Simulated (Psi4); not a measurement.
# A workflow on GeCNClF (SMILES N#[C][Ge]([F])[Cl])

We compute a structure relaxation (doublet GeCNClF, U-wB97X-D/def2-SVPD), then the energy (singlet GeCNClF+, wB97X-D/def2-SVPD), then a geometry optimisation (singlet GeCNClF+, wB97X-D/def2-SVPD), then the energy (singlet GeCNClF−, wB97X-D/def2-SVPD), then a geometry optimisation (singlet GeCNClF−, wB97X-D/def2-SVPD) of CClFGeN. 

The results are computed with Psi4 1.11.

### Step 1. The molecule

The species is GeCNClF (5 atoms), meant as a doublet with charge 0. As SMILES, `N#[C][Ge]([F])[Cl]`. The coordinates come from a PBE0-D4/def2-TZVP relaxation. The run starts from this shape.

Bond lengths: N1–C2 1.153 Å, C2–Ge3 1.929 Å, Ge3–F4 1.725 Å, Ge3–Cl5 2.128 Å. Angles: N1–C2–Ge3 173.2°, C2–Ge3–F4 104.9°, C2–Ge3–Cl5 108.6°, F4–Ge3–Cl5 108.1°.

### Step 2. A geometry optimisation at U-wB97X-D/def2-SVPD (density fitting) (run 1)

The input, input.inp:

```
memory 1600 MB

molecule {
  0 2
  N      1.169800    -1.332900     1.557000
  C      0.647700    -0.755000     0.707300
  Ge    -0.063200     0.127200    -0.853400
  F     -1.722100    -0.343000    -0.913400
  Cl     0.017500     2.230100    -0.539000
  symmetry c1
}

set {
  reference uks
}

opt("wb97x-d/def2-SVPD")
```

The run is started by

```sh
$ psi4 -i input.inp -o input.out -n 1
```

input.out:

```text
[...]
  Running in c1 symmetry.
[...]
  Nuclear repulsion =  409.391810612873996
[...]
  Multiplicity = 2
[...]
  Nalpha       = 36
  Nbeta        = 35
[...]
    Number of basis functions: 128
[...]
   @DF-UKS iter   1: -2728.12646715991377   -2.80379e+00   1.85794e-02 ADIIS/DIIS
[...]
   @DF-UKS iter   8: -2729.37907532260806   -9.09495e-12   7.31903e-09 DIIS
[...]
   @S^2 Observed:                7.527904001E-01
[...]
  @DF-UKS Final Energy: -2729.37907532260806
   => Energetics <=
    Nuclear Repulsion Energy =            406.1951917457846548
    One-Electron Energy =               -4601.0556917751855508
    Two-Electron Energy =                1561.2640816462248949
    DFT Exchange-Correlation Energy =     -95.7814772546380340
    Empirical Dispersion Energy =          -0.0011796847937489
    VV10 Nonlocal Energy =                  0.0000000000000000
    Total Energy =                      -2729.3790753226080597
[...]
 Multipole Moments:
 ------------------------------------------------------------------------------------
     Multipole            Electronic (a.u.)      Nuclear  (a.u.)        Total (a.u.)
 ------------------------------------------------------------------------------------
 L = 1.  Multiply by 2.5417464519 to convert [e a0] to [Debye]
 Dipole X            :         -0.9796601            1.2023488            0.2226887
 Dipole Y            :         -0.6161218            0.9857286            0.3696068
 Dipole Z            :         -5.3158786            4.3329869           -0.9828917
 Magnitude           :                                                    1.0734410
[...]
  -Total Gradient:
     Atom            X                  Y                   Z
    ------   -----------------  -----------------  -----------------
       1        0.000017793174     0.000021240096     0.000068183055
       2       -0.000429002342    -0.000335550036     0.000068473234
       3       -0.000444543034    -0.000122120160     0.000218748589
       4       -0.000529884260    -0.000070483515     0.000586574706
       5       -0.000310852579    -0.000157167514     0.000014308329
[...]
    Final optimized geometry and variables:
    Molecular point group: c1
    Full point group: C1
    Geometry (in Angstrom), charge = 0, multiplicity = 2:
    N            1.240995943098    -1.697000660222     2.015351568516
    C            0.728215060889    -1.111596716909     1.158314143345
    GE           0.028525157132    -0.220433428015    -0.408088720750
    F           -1.646767137167    -0.700172561768    -0.449329798813
    CL           0.087534871184     1.907390164294    -0.097742392936
    Psi4 run time: 0:01:07.11
[...]
```

Standard output:

```text
Optimizer: Optimization complete!
```

It took 68 s on 1 thread of Intel Xeon 6975P-C (Granite Rapids), shared host; peak memory 0.87 GiB.

Steps, from the record of the run:

```csv
step,energy from the first frame kept (eV),largest force (eV/Å)
0,0.0000,0.6394
1,-0.0114,0.1183
2,-0.0115,0.0448
3,-0.0114,0.0422
4,-0.0113,0.0402
5,-0.0113,0.0408
```

After the run. Bond lengths: N1–C2 1.158 Å, C2–Ge3 1.933 Å, Ge3–F4 1.743 Å, Ge3–Cl5 2.151 Å. Angles: N1–C2–Ge3 173.4°, C2–Ge3–F4 103.9°, C2–Ge3–Cl5 109.2°, F4–Ge3–Cl5 107.6°.

### Step 3. The singlet cation: a single-point energy at wB97X-D/def2-SVPD (density fitting) (run 2)

The input, calc.inp:

```
memory 1600 mb

molecule mol {
  1 1
  N      1.158965    -1.351656     1.567014
  C      0.646184    -0.766252     0.709977
  Ge    -0.053505     0.124912    -0.856426
  F     -1.728798    -0.354828    -0.897667
  Cl     0.005504     2.252735    -0.546080
  symmetry c1
}

set globals {
  basis def2-SVPD
}

e_tot, wfn = energy("wb97x-d", return_wfn=True)
print_variables()
```

The run is started by

```sh
$ psi4 calc.inp calc.out -n 1
```

calc.out:

```text
[...]
  Running in c1 symmetry.
[...]
  Nuclear repulsion =  406.195187509084349
[...]
  Multiplicity = 1
[...]
  Nalpha       = 35
  Nbeta        = 35
[...]
    Number of basis functions: 128
[...]
   @DF-RKS iter   1: -2727.77988133437475   -2.52507e+00   1.83863e-02 ADIIS/DIIS
[...]
   @DF-RKS iter  11: -2728.98895066289288   -3.19652e-07   7.82731e-07 DIIS
[...]
    Orbital Energies [Eh]
    ---------------------
    Doubly Occupied:
       1A   -399.361834     2A   -101.980312     3A    -50.327640
       4A    -44.841831     5A    -44.838814     6A    -44.838571
       7A    -25.082571     8A    -14.713043     9A    -10.587565
      10A     -9.881022    11A     -7.635694    12A     -7.625979
      13A     -7.624400    14A     -6.731828    15A     -4.902985
      16A     -4.895334    17A     -4.893919    18A     -1.715771
      19A     -1.710454    20A     -1.709395    21A     -1.705556
      22A     -1.703123    23A     -1.502639    24A     -1.241029
      25A     -1.195822    26A     -0.958115    27A     -0.825884
      28A     -0.787440    29A     -0.772195    30A     -0.744695
      31A     -0.690775    32A     -0.683833    33A     -0.676332
      34A     -0.668960    35A     -0.663961
[...]
  @DF-RKS Final Energy: -2728.98895066289288
   => Energetics <=
    Nuclear Repulsion Energy =            406.1951875090843487
    One-Electron Energy =               -4583.2471737141440826
    Two-Electron Energy =                1543.6347800331307099
    DFT Exchange-Correlation Energy =     -95.5705648061781545
    Empirical Dispersion Energy =          -0.0011796847857540
    VV10 Nonlocal Energy =                  0.0000000000000000
    Total Energy =                      -2728.9889506628928757
[...]
 Multipole Moments:
 ------------------------------------------------------------------------------------
     Multipole            Electronic (a.u.)      Nuclear  (a.u.)        Total (a.u.)
 ------------------------------------------------------------------------------------
 L = 1.  Multiply by 2.5417464519 to convert [e a0] to [Debye]
 Dipole X            :         -0.5496727            1.2023457            0.6526730
 Dipole Y            :         -0.6970068            0.9857259            0.2887191
 Dipole Z            :         -5.4960591            4.3329862           -1.1630729
 Magnitude           :                                                    1.3645803
[...]
```

Wall time 6.9 s (1 thread of Intel Xeon 6975P-C (Granite Rapids), shared host); peak memory 0.78 GiB.

### Step 4. The singlet cation: a structure relaxation at wB97X-D/def2-SVPD (density fitting) (run 3)

The input, calc.dat:

```
memory 1600 mb

molecule {
  1 1
  N      1.158965    -1.351656     1.567014
  C      0.646184    -0.766252     0.709977
  Ge    -0.053505     0.124912    -0.856426
  F     -1.728798    -0.354828    -0.897667
  Cl     0.005504     2.252735    -0.546080
  units angstrom
  symmetry c1
}

set {
  basis def2-SVPD
  geom_maxiter 50
}

energy_value, wavefunction = optimize("wb97x-d", return_wfn=True)
print_variables()
```

The run is started by

```sh
$ psi4 calc.dat calc.out -n 1
```

calc.out:

```text
Psi4 1.11 release

gradient() will perform analytic gradient computation.

   => Loading Basis Set <=

    Name: DEF2-SVPD
    Role: ORBITAL
    Keyword: BASIS

   => WB97X-D: Empirical Dispersion <=

    Chai and Head-Gordon Dispersion Correction

        s6 =       1.000000

         ---------------------------------------------------------
                                   SCF
                              RKS Reference
                        1 Threads,   1525 MiB Core
         ---------------------------------------------------------

  ==> Geometry <==

    Molecular point group: c1
    Full point group: C1

    Geometry (in Angstrom), charge = 1, multiplicity = 1:

[... 146 lines left out ...]
   @DF-RKS iter   2: -2727.32425568776898    4.55626e-01   2.44345e-02 ADIIS/DIIS
[... 9 lines left out ...]
   @DF-RKS iter  12: -2728.98895069942500   -3.65321e-08   3.87311e-07 DIIS
[... 42 lines left out ...]
    One-Electron Energy =               -4583.2472214991812507
[... 174 lines left out ...]
    Weights Tolerance      =       1.00E-15
[... 135 lines left out ...]
   @DF-RKS iter   4: -2729.03582416941845   -4.63842e-11   3.41104e-08 DIIS
[... 42 lines left out ...]
    Empirical Dispersion Energy =          -0.0011094306817040
[... 118 lines left out ...]
	  Convergence Criteria     1.00e-06 *    3.00e-04 *             o    1.20e-03 *             o
[... 25 lines left out ...]
PsiException: Could not converge geometry optimization in 50 iterations.

psi4.driver.p4util.exceptions.OptimizationConvergenceError: Could not converge geometry optimization in 50 iterations.

Printing out the relevant lines from the Psithon --> Python processed input file:
      symmetry c1
    """)
    core.IO.set_default_namespace("")
    core.set_global_option("BASIS", "def2-SVPD")
    core.set_global_option("GEOM_MAXITER", 50)
--> energy_value, wavefunction = optimize("wb97x-d", return_wfn=True)
    print_variables()

!-------------------------------------------------------------!
!                                                             !
!  Could not converge geometry optimization in 50 iterations. !
!                                                             !
!-------------------------------------------------------------!

    Psi4 run time: 0:05:16.07

[set-up sections that repeat, and orbital energies of the middle runs, are left out above]
```

It took 5.3 min on 1 thread of Intel Xeon 6975P-C (Granite Rapids), shared host; peak memory 0.87 GiB.

The iterations ended before the threshold was met.

### Step 5. The singlet anion: the energy at wB97X-D/def2-SVPD (density fitting) (run 4)

The input, job.in:

```
memory 1600 MB

molecule {
  -1 1
  N      1.158965    -1.351656     1.567014
  C      0.646184    -0.766252     0.709977
  Ge    -0.053505     0.124912    -0.856426
  F     -1.728798    -0.354828    -0.897667
  Cl     0.005504     2.252735    -0.546080
  symmetry c1
}

set basis def2-SVPD

energy_value, wavefunction = energy("wb97x-d", return_wfn=True)
```

The run is started by

```sh
$ psi4 job.in job.out -n 1
```

job.out:

```text
[...]
  Running in c1 symmetry.
[...]
  Nuclear repulsion =  406.195187509084349
[...]
  Multiplicity = 1
[...]
  Nalpha       = 36
  Nbeta        = 36
[...]
    Number of basis functions: 128
[...]
   @DF-RKS iter   1: -2728.15066710259771   -2.89585e+00   1.88498e-02 ADIIS/DIIS
[...]
   @DF-RKS iter  10: -2729.49719962625204   -2.69937e-07   7.86766e-07 DIIS
[...]
    Orbital Energies [Eh]
    ---------------------
    Doubly Occupied:
       1A   -398.798360     2A   -101.510716     3A    -49.769143
       4A    -44.281141     5A    -44.280744     6A    -44.279811
       7A    -24.620490     8A    -14.292353     9A    -10.160606
      10A     -9.416632    11A     -7.167594    12A     -7.162682
      13A     -7.162108    14A     -6.174396    15A     -4.342039
      16A     -4.340569    17A     -4.335588    18A     -1.167678
      19A     -1.155479    20A     -1.150357    21A     -1.148945
      22A     -1.147178    23A     -1.049358    24A     -0.837719
      25A     -0.750793    26A     -0.501349    27A     -0.386966
      28A     -0.347989    29A     -0.333605    30A     -0.319737
      31A     -0.291754    32A     -0.282353    33A     -0.278758
      34A     -0.253186    35A     -0.248820    36A     -0.103557
[...]
  @DF-RKS Final Energy: -2729.49719962625204
   => Energetics <=
    Nuclear Repulsion Energy =            406.1951875090843487
    One-Electron Energy =               -4617.7743998282485336
    Two-Electron Energy =                1578.0343590110041987
    DFT Exchange-Correlation Energy =     -95.9511666333062720
    Empirical Dispersion Energy =          -0.0011796847857540
    VV10 Nonlocal Energy =                  0.0000000000000000
    Total Energy =                      -2729.4971996262520406
[...]
 Multipole Moments:
 ------------------------------------------------------------------------------------
     Multipole            Electronic (a.u.)      Nuclear  (a.u.)        Total (a.u.)
 ------------------------------------------------------------------------------------
 L = 1.  Multiply by 2.5417464519 to convert [e a0] to [Debye]
 Dipole X            :         -1.5045242            1.2023457           -0.3021785
 Dipole Y            :         -0.4146051            0.9857259            0.5711208
 Dipole Z            :         -4.8055090            4.3329862           -0.4725228
 Magnitude           :                                                    0.8004803
[...]
```

Run time: 7.2 s. Hardware: 1 thread of Intel Xeon 6975P-C (Granite Rapids), shared host; peak memory 0.78 GiB.

### Step 6. The singlet anion: a geometry optimisation at wB97X-D/def2-SVPD (density fitting) (run 5)

The input, cclfgen.dat:

```
memory 1600 mb

molecule molecule1 {
  -1 1
  N      1.158965    -1.351656     1.567014
  C      0.646184    -0.766252     0.709977
  Ge    -0.053505     0.124912    -0.856426
  F     -1.728798    -0.354828    -0.897667
  Cl     0.005504     2.252735    -0.546080
  symmetry c1
}

set {
  basis        def2-SVPD
  geom_maxiter 50
}

e_tot, wfn = opt("wb97x-d", return_wfn=True)
```

The run is started by

```sh
$ psi4 cclfgen.dat cclfgen.out -n 1
```

cclfgen.out:

```text
[...]
  Running in c1 symmetry.
[...]
  Nuclear repulsion =  406.195187509084349
[...]
  Multiplicity = 1
[...]
  Nalpha       = 36
  Nbeta        = 36
[...]
    Number of basis functions: 128
[...]
   @DF-RKS iter   1: -2728.15066710259771   -2.89585e+00   1.88498e-02 ADIIS/DIIS
[...]
   @DF-RKS iter   8: -2729.52962664980760   -4.09273e-12   7.61827e-09 DIIS
[...]
  @DF-RKS Final Energy: -2729.52962664980760
   => Energetics <=
    Nuclear Repulsion Energy =            387.6808794161465812
    One-Electron Energy =               -4580.8641780432208179
    Two-Electron Energy =                1559.5395775191352641
    DFT Exchange-Correlation Energy =     -95.8846469660440732
    Empirical Dispersion Energy =          -0.0012585758239295
    VV10 Nonlocal Energy =                  0.0000000000000000
    Total Energy =                      -2729.5296266498071418
[...]
 Multipole Moments:
 ------------------------------------------------------------------------------------
     Multipole            Electronic (a.u.)      Nuclear  (a.u.)        Total (a.u.)
 ------------------------------------------------------------------------------------
 L = 1.  Multiply by 2.5417464519 to convert [e a0] to [Debye]
 Dipole X            :         -0.8505850            0.8776176            0.0270326
 Dipole Y            :         -1.4754274            1.5069800            0.0315526
 Dipole Z            :         -7.1450850            5.7764970           -1.3685880
 Magnitude           :                                                    1.3692185
[...]
  -Total Gradient:
     Atom            X                  Y                   Z
    ------   -----------------  -----------------  -----------------
       1        0.000155172311     0.000193172147     0.000215802665
       2       -0.000167420359    -0.000171579763     0.000197916744
       3        0.000128045277     0.000284153275     0.000168916245
       4        0.000230677724     0.000195580997     0.000086858879
       5        0.000171327012     0.000092460496     0.000227297092
[...]
    Final optimized geometry and variables:
    Molecular point group: c1
    Full point group: C1
    Geometry (in Angstrom), charge = -1, multiplicity = 1:
    N            1.170890314417    -1.565824140726     2.139386565150
    C            0.687787008427    -1.036986953151     1.223679858770
    GE           0.069664258461    -0.284433256675    -0.603837912144
    F           -1.690485806903    -0.641905160344    -0.273743846056
    CL           0.066269232888     1.932891814588     0.148559603578
    Psi4 run time: 0:00:59.36
[...]
```

The script printed:

```text
Optimizer: Optimization complete!
```

Wall time 60 s (1 thread of Intel Xeon 6975P-C (Granite Rapids), shared host); peak memory 0.86 GiB.

The path in brief:

| step | energy from the first frame kept (eV) | largest force (eV/Å) |
| --- | --- | --- |
| 0 | 0.0000 | 5.1949 |
| 1 | -0.7955 | 1.4494 |
| 2 | -0.8722 | 0.4018 |
| 3 | -0.8808 | 0.1870 |
| 4 | -0.8821 | 0.0942 |
| 5 | -0.8824 | 0.0375 |
| 6 | -0.8824 | 0.0182 |

After the run. Bond lengths: N1–C2 1.163 Å, C2–Ge3 2.071 Å, Ge3–F4 1.826 Å, Ge3–Cl5 2.342 Å. Angles: N1–C2–Ge3 169.9°, C2–Ge3–F4 93.3°, C2–Ge3–Cl5 93.5°, F4–Ge3–Cl5 97.2°.

### Step 7. What came out

| quantity | value |
| --- | --- |
| run 1, U-wB97X-D/def2-SVPD: total energy at the end | -2729.37908 Eh |
| run 1, U-wB97X-D/def2-SVPD: dipole moment | 2.73 D |
| run 1, U-wB97X-D/def2-SVPD: HOMO energy (highest over α and β) | -10.14 eV |
| run 1, U-wB97X-D/def2-SVPD: LUMO energy (lowest over α and β) | -3.78 eV |
| run 1, U-wB97X-D/def2-SVPD: dispersion energy | -3.10 kJ/mol |
| run 1, U-wB97X-D/def2-SVPD: ⟨S²⟩ | 0.753 |
| singlet cation, run 2: total energy | -2728.98895 Eh |
| singlet cation, run 2: HOMO energy | -18.07 eV |
| singlet cation, run 2: LUMO energy | -11.09 eV |
| singlet cation, run 2: HOMO–LUMO gap | 6.97 eV |
| singlet cation, run 2: dispersion energy | -3.10 kJ/mol |
| singlet anion, run 4: total energy | -2729.49720 Eh |
| singlet anion, run 4: HOMO energy | -2.82 eV |
| singlet anion, run 4: LUMO energy | 5.39 eV |
| singlet anion, run 4: HOMO–LUMO gap (to an unbound level, set by the basis) | 8.20 eV |
| singlet anion, run 4: dispersion energy | -3.10 kJ/mol |
| singlet anion, run 5: total energy at the end | -2729.52963 Eh |
| singlet anion, run 5: HOMO energy | -4.45 eV |
| singlet anion, run 5: LUMO energy | 5.02 eV |
| singlet anion, run 5: HOMO–LUMO gap (to an unbound level, set by the basis) | 9.47 eV |
| singlet anion, run 5: dispersion energy | -3.30 kJ/mol |
| singlet cation, run 3 | no result (not converged) |
| adiabatic electron affinity (to the singlet anion, no zero-point term) | 4.097 eV |

What this shows: The adiabatic electron affinity (to the singlet anion, no zero-point term) is 4.10 eV (395 kJ/mol). The optimisation (run 1, U-wB97X-D/def2-SVPD) took 6 steps and changed the energy by -0.011 eV. The optimisation (singlet anion, run 5) took 7 steps and changed the energy by -0.882 eV. 1 of the 5 runs did not end normally.
